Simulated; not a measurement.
# Be3P3Pd: what a guessed cell relaxes into, part 2 of 2

Aim: relax a trial structure of Be3P3Pd and see where it ends.

DFT PBE, scalar-relativistic, plane waves, PAW. Earlier steps stand in the parts before.

## 4. Spin check on a coarse mesh

Contents of input.yaml:

```yaml
crystal:
  lattice:
    - [4.7474341353, 0.0, 0.0]
    - [0.0, 4.7474341353, 0.0]
    - [0.0, 0.0, 4.7474341353]
  atoms:
    - { symbol: Be, position: [0.0, 0.5, 0.5] }
    - { symbol: Be, position: [0.5, 0.0, 0.5] }
    - { symbol: Be, position: [0.5, 0.5, 0.0] }
    - { symbol: P, position: [0.5, 0.0, 0.0] }
    - { symbol: P, position: [0.0, 0.5, 0.0] }
    - { symbol: P, position: [0.0, 0.0, 0.5] }
    - { symbol: Pd, position: [0.0, 0.0, 0.0], spin: 1.0 }
basis:
  ecutwfc: 420
kpoints:
  mp_grid: { grid: [4, 4, 4] }
hamiltonian:
  xc: pbe
scf:
  occupations: { method: gaussian, width: 0.1 }
  lower_state_search: "off"
output:
  forces: true
  stress: true
  eigenvalues: true
  populations: true
magnetization:
  spin_polarized: true
```

On the command line:

```
$ dft run input.yaml --threads 1 --pin off --max-ram 2048MiB --backend cpu --events-out ev --progress --plain --runs-dir out
```

The program printed, cut to the lines that bear on the results:

```text
[...]
SCF converged after 15 iterations
Magnetization: -0.0000 μB (19.5000 up, 19.5000 down)
Absolute magnetization: 0.0000 μB (∫|ρ↑−ρ↓|, with the PAW one-centre terms)
Spin contamination: 0.0000 ħ² per cell (⟨S²⟩ above its minimum at these occupations)
[...]
Free energy (F): -9516.080326 eV
[...]
E sigma→0 (E₀):  -9516.073512 eV
Entropy (-TS):   -0.013628 eV (-1.947 meV/atom)
Fermi energy:    7.947350 eV
[...]
--- Forces (eV/Å), atoms counted from 1 ---
  atom   1  Be     0.00000000    -0.00000000     0.00000000
  atom   2  Be    -0.00000000    -0.00000000    -0.00000000
  atom   3  Be     0.00000000    -0.00000000    -0.00000000
  atom   4  P     -0.00000000    -0.00000000     0.00000000
  atom   5  P      0.00000000    -0.00000000     0.00000000
  atom   6  P      0.00000000     0.00000000    -0.00000000
  atom   7  Pd    -0.00000000     0.00000000     0.00000000
[...]
--- Stress (GPa, compression-positive) ---
        0.052166      -0.000000       0.000000
        0.000000       0.052166       0.000000
        0.000000       0.000000       0.052166
  P = ⅓ Tr σ = 0.0522 GPa (0.522 kbar)
--- Band table (eV; the first three rows and the last of 20) ---
  k-point 0 ↑: bands = ["-76.7876", "-42.5558", "-42.5558", "-42.5558", "-4.4671", "-1.7733", "-1.7733", "3.0031", "3.0031", "3.0031", "4.5663", "4.5663", "4.5663", "5.8557", "5.8557", "5.8557", "5.9061", "5.9061", "7.0366", "8.2569", "8.2569", "8.2569", "9.8956", "9.8956", "13.0849", [...]
--- Löwdin populations: 7 sites ---
  site symbol       q [e]    m [muB]
     0     Be      0.7283    -0.0000
     1     Be      0.7283    -0.0000
     2     Be      0.7283    -0.0000
     3      P      6.1093     0.0000
     4      P      6.1093     0.0000
     5      P      6.1093     0.0000
     6     Pd     17.1192     0.0000
  spilling = 0.035072 (of n_electrons = 39.000000)
```

Wall time 5.8 s (1 thread of Arm Neoverse V2, shared host); peak memory 0.37 GiB.

Site by site:

```tsv
atom	Löwdin electrons
Be1	0.73
Be2	0.73
Be3	0.73
P4	6.11
P5	6.11
P6	6.11
Pd7	17.12
```

The Löwdin counts miss 1.37 of the 39 electrons, which the atomic orbitals do not span, so they are no charges.

The same cell is solved with trial moments on Pd. The largest site moment that stays is 0.00 μB and the cell's total 0.00 μB. The workflow keeps spin only above 0.25 μB on a site, so the next run goes without spin.

## 5. Relaxation on the finer mesh

The end of the coarse run is made exact in the group found at a tolerance of 0.06 Å and reduced to its primitive cell.

Contents of input.yaml:

```yaml
crystal:
  lattice:
    - [4.7474341353, 0.0, 0.0]
    - [0.0, 4.7474341353, 0.0]
    - [0.0, 0.0, 4.7474341353]
  atoms:
    - { symbol: Be, position: [0.0, 0.5, 0.5] }
    - { symbol: Be, position: [0.5, 0.0, 0.5] }
    - { symbol: Be, position: [0.5, 0.5, 0.0] }
    - { symbol: P, position: [0.5, 0.0, 0.0] }
    - { symbol: P, position: [0.0, 0.5, 0.0] }
    - { symbol: P, position: [0.0, 0.0, 0.5] }
    - { symbol: Pd, position: [0.0, 0.0, 0.0] }
basis:
  ecutwfc: 420
kpoints:
  mp_grid: { grid: [8, 8, 8] }
hamiltonian:
  xc: pbe
scf:
  occupations: { method: gaussian, width: 0.1 }
output:
  forces: true
  stress: true
  eigenvalues: true
  write_density: true
  write_potential: true
  elf: true
  volumetric_format: npy
relax:
  adjacent_minimum: "off"
  f_tol: 0.01
  max_steps: 80
  cell: { stress_tol: 0.05 }
```

On the command line:

```
$ dft run input.yaml --threads 1 --pin off --max-ram 2048MiB --backend cpu --events-out ev --progress --plain --runs-dir out
```

The program printed, cut to the lines that bear on the results:

```text
Warning: RAYON_NUM_THREADS=1 ignored (pool sized by the plan → 1); use --threads N
[...]
Pseudopotentials: kind: paw
Pseudopotential: Be, paw, valence charge 2, recommended cutoff 420 eV (normal), Be.paw
Pseudopotential: P, paw, valence charge 5, recommended cutoff 420 eV (normal), P.paw
Pseudopotential: Pd, paw, valence charge 18, recommended cutoff 420 eV (normal), Pd.paw
Functional definition: PBE
[...]
Crystal: 7 atoms, lattice volume = 106.998 Å³
Basis set: ecut = 420 eV, 2103 PW (Γ), exchange–correlation on 64×64×64 points (8 copies of the dense FFT grid, shifted against one another)
Bands: 27, of which v1, the nominal top of the filled ones, is band 20 counted from 1 (19 counted from 0)
Symmetry: 48 space group operations
Space group: Pm-3m (ITA 221), of the structure as read, at distance tolerance 4.7e-5 Å
k-points: 35 of 512
[...]
[... band rows left out ...]
[...]
--- Relaxed structure (2 steps of the walk, 2 accepted, 1 SCFs on fresh bases) ---
  F+E_penalty+E_count = -9515.92959416 eV   max|allowed force component| = 1.752e-30 eV/Å   (the final SCF, on the basis selected at the relaxed cell)
  cell:  # Å, volume = 106.8233 Å³
    - [4.744844821361525, 1.6049416203226967e-35, 1.6049416203226967e-35]
    - [1.6049416203226967e-35, 4.744844821361525, -8.024708101613484e-36]
    - [8.024708101613484e-36, -8.024708101613484e-36, 4.744844821361525]
  atoms:
    - { symbol: Be, position: [-5.3058481576776225e-39, 0.5, 0.5] }
    - { symbol: Be, position: [0.5, -3.89095531563039e-39, 0.5] }
    - { symbol: Be, position: [0.5, 0.5, -4.126770789305263e-40] }
    - { symbol: P, position: [0.5, -3.832001447212507e-40, 4.126770789305263e-40] }
    - { symbol: P, position: [5.0110788155841985e-39, 0.5, 4.126770789305263e-40] }
    - { symbol: P, position: [5.836432973445418e-39, -3.684616776165127e-39, 0.5] }
    - { symbol: Pd, position: [1.2439266236333205e-38, -3.832001447211652e-40, -1.6507083157219417e-39] }
```

Run time: 18 s. Hardware: 1 thread of Arm Neoverse V2, shared host; peak memory 0.4 GiB.

Relaxation path:

| step | E - E(step 1) (eV/cell) | largest force component (eV/Å) | pressure (GPa) | volume (Å³) |
| --- | --- | --- | --- | --- |
| 1 | 0.0000 | 0.0000 | -0.19 | 107.00 |
| 2 | -0.0001 | 0.0000 | -0.02 | 106.82 |
| 3 | -0.0001 | 0.0000 | -0.02 | 106.82 |

Step 1 is the start. Step 3 repeats the geometry before it on a plane-wave basis chosen anew for that cell, so its energy need not be comparable with the rows above.

|  | before | after | change |
| --- | --- | --- | --- |
| a (Å) | 4.747 | 4.745 | -0.1 % |
| b (Å) | 4.747 | 4.745 | -0.1 % |
| c (Å) | 4.747 | 4.745 | -0.1 % |
| volume (Å³/atom) | 15.29 | 15.26 | -0.2 % |
| shortest distance (Å) | 2.374 | 2.372 | -0.1 % |
| space group (0.01 Å) | Pm-3m | Pm-3m | same |

Forces and stress were held to the start's 48 operations: a distortion of lower symmetry was not tested.

Density in a lattice plane of the grid's cell (edges 4.74 and 4.74 Å, at 1.000 of the third edge), which holds Be and P and Pd.

Ten even steps from '0' (0.03 e/Å³) to '9' (13.94 e/Å³):
```
986310000000000000001368
553100000000000000000135
221000000000000000000012
000000000000000000000000
000000000000000000000000
000000000000000000000000
000000000000000000000000
000000000000000000000000
000000000000000000000000
000000000000000000000000
000000000000000000000000
000000000000000000000000
000000000000000000000000
000000000000000000000000
000000000000000000000000
000000000000000000000000
221000000000000000000012
553100000000000000000135
986310000000000000001368
997310000000000000001379
```
Columns run along the first of these edges and rows up along the second, over one cell in 24 and 20 even steps from the bottom left corner. Atoms in the plane (fractional): Be at (0.50, 0.50), P at (0.50, 0.00), P at (0.00, 0.50), Pd at (0.00, 1.00).

ELF in the same plane.

Values, 12 rows by 12 columns:
```
0.44 0.55 0.35 0.35 0.75 0.49 0.14 0.49 0.75 0.35 0.35 0.55
0.36 0.35 0.21 0.25 0.61 0.82 0.87 0.82 0.61 0.25 0.21 0.35
0.38 0.35 0.25 0.17 0.37 0.75 0.86 0.75 0.37 0.17 0.25 0.35
0.80 0.75 0.61 0.37 0.34 0.58 0.73 0.58 0.34 0.37 0.61 0.75
0.10 0.49 0.82 0.75 0.58 0.20 0.06 0.20 0.58 0.75 0.82 0.49
0.02 0.14 0.87 0.86 0.73 0.06 0.00 0.06 0.73 0.86 0.87 0.14
0.10 0.49 0.82 0.75 0.58 0.20 0.06 0.20 0.58 0.75 0.82 0.49
0.80 0.75 0.61 0.37 0.34 0.58 0.73 0.58 0.34 0.37 0.61 0.75
0.38 0.35 0.25 0.17 0.37 0.75 0.86 0.75 0.37 0.17 0.25 0.35
0.36 0.35 0.21 0.25 0.61 0.82 0.87 0.82 0.61 0.25 0.21 0.35
0.44 0.55 0.35 0.35 0.75 0.49 0.14 0.49 0.75 0.35 0.35 0.55
0.23 0.44 0.36 0.38 0.80 0.10 0.02 0.10 0.80 0.38 0.36 0.44
```
Columns run along the first of these edges and rows up along the second, over one cell in 12 and 12 even steps from the bottom left corner. Atoms in the plane (fractional): Be at (0.50, 0.50), P at (0.50, 0.00), P at (0.00, 0.50), Pd at (0.00, 1.00).

Both are smooth fields of the valence electrons: close to the nuclei they are not physical.

The highest ELF values outside the cores: 0.87 on the P–Be line, 0.8 Å from P; 0.80 in the shell around P, 0.8 Å from P.

## 6. Changing settings: mp_grid.grid [3, 3, 3]

Contents of input.yaml:

```yaml
crystal:
  lattice:
    - [4.7448448214, 0.0, 0.0]
    - [0.0, 4.7448448214, 0.0]
    - [0.0, 0.0, 4.7448448214]
  atoms:
    - { symbol: Be, position: [0.0, 0.5, 0.5] }
    - { symbol: Be, position: [0.5, 0.0, 0.5] }
    - { symbol: Be, position: [0.5, 0.5, 0.0] }
    - { symbol: P, position: [0.5, 0.0, 0.0] }
    - { symbol: P, position: [0.0, 0.5, 0.0] }
    - { symbol: P, position: [0.0, 0.0, 0.5] }
    - { symbol: Pd, position: [0.0, 0.0, 0.0] }
basis:
  ecutwfc: 420
kpoints:
  mp_grid: { grid: [3, 3, 3] }
hamiltonian:
  xc: pbe
scf:
  occupations: { method: gaussian, width: 0.1 }
output:
  forces: true
  eigenvalues: true
  stress: true
```

On the command line:

```
$ dft run input.yaml --threads 1 --pin off --max-ram 2048MiB --backend cpu --events-out ev --progress --plain --runs-dir out
```

The program printed, cut to the lines that bear on the results:

```text
Warning: RAYON_NUM_THREADS=1 ignored (pool sized by the plan → 1); use --threads N
[...]
Pseudopotentials: kind: paw
Pseudopotential: Be, paw, valence charge 2, recommended cutoff 420 eV (normal), Be.paw
Pseudopotential: P, paw, valence charge 5, recommended cutoff 420 eV (normal), P.paw
Pseudopotential: Pd, paw, valence charge 18, recommended cutoff 420 eV (normal), Pd.paw
Functional definition: PBE
[...]
Crystal: 7 atoms, lattice volume = 106.823 Å³
Basis set: ecut = 420 eV, 2103 PW (Γ), exchange–correlation on 64×64×64 points (8 copies of the dense FFT grid, shifted against one another)
Bands: 27, of which v1, the nominal top of the filled ones, is band 20 counted from 1 (19 counted from 0)
Symmetry: 48 space group operations
Space group: Pm-3m (ITA 221), of the structure as read, at distance tolerance 4.7e-5 Å
k-points: 4 of 27
[...]
SCF iter   7: F=-9515.567249 eV  HF=-9515.567249 eV  |F-HF|=1.54e-8  |Δ(HF+E_count)|=   2.58e-7  Δρ=4.49e-6  dr2=4.91e-8  ethr=2.56e-10  ⟨swp⟩=8.5  Hψ=517  notcnv=0
[...]
SCF converged after 7 iterations
Free energy (F): -9515.567249 eV
[...]
E sigma→0 (E₀):  -9515.542310 eV
Entropy (-TS):   -0.049877 eV (-7.125 meV/atom)
Fermi energy:    7.675607 eV
[...]
--- Forces (eV/Å), atoms counted from 1 ---
  atom   1  Be     0.00000000    -0.00000000     0.00000000
  atom   2  Be    -0.00000000    -0.00000000     0.00000000
  atom   3  Be    -0.00000000    -0.00000000     0.00000000
  atom   4  P     -0.00000000     0.00000000     0.00000000
  atom   5  P      0.00000000     0.00000000    -0.00000000
  atom   6  P     -0.00000000     0.00000000     0.00000000
  atom   7  Pd     0.00000000     0.00000000    -0.00000000
[...]
--- Stress (GPa, compression-positive) ---
        0.041932       0.000000       0.000000
       -0.000000       0.041932       0.000000
        0.000000       0.000000       0.041932
  P = ⅓ Tr σ = 0.0419 GPa (0.419 kbar)
--- Band table (eV) ---
[... band rows left out ...]
[...]
```

Run time: 0.96 s. Hardware: 1 thread of Arm Neoverse V2, shared host; peak memory 0.3 GiB.

```tsv
run	ending	energy change	pressure (GPa)	gap (eV)	force (eV/Å)	cycles	time
step 5	converged	0	0.0	0.00	0.00	-	18 s
variant	converged	+51.8 meV/atom	0.0	0.00	0.00	7	0.96 s
```

Changing the k-point mesh moves the energy by +51.8 meV/atom. Sampling errors of the energy have no fixed sign. These settings are too coarse to quote as the system's properties.

## 7. Summary of results

What follows sums up all 2 parts. Changes of volume or cell count from the first structure of part 1.

| quantity | value |
| --- | --- |
| symmetry at the end (tolerance 0.05 Å) | space group Pm-3m (No. 221) |
| conventional cell | a = 4.745 Å, b = 4.745 Å, c = 4.745 Å, α = 90.00°, β = 90.00°, γ = 90.00° |
| volume | 15.26 Å³/atom |
| energy over the elements, black P | +0.32 eV/atom |
| gap on the mesh | none (metal) |

In words: The space group Pm-3m (No. 221) is kept, and the volume per atom grows by 12.9 % from the first guess. With a positive formation energy it can't be a ground state. No finished test with a distortion of lower symmetry is shown, so the end may be a saddle point. Other magnetic orders were not searched.
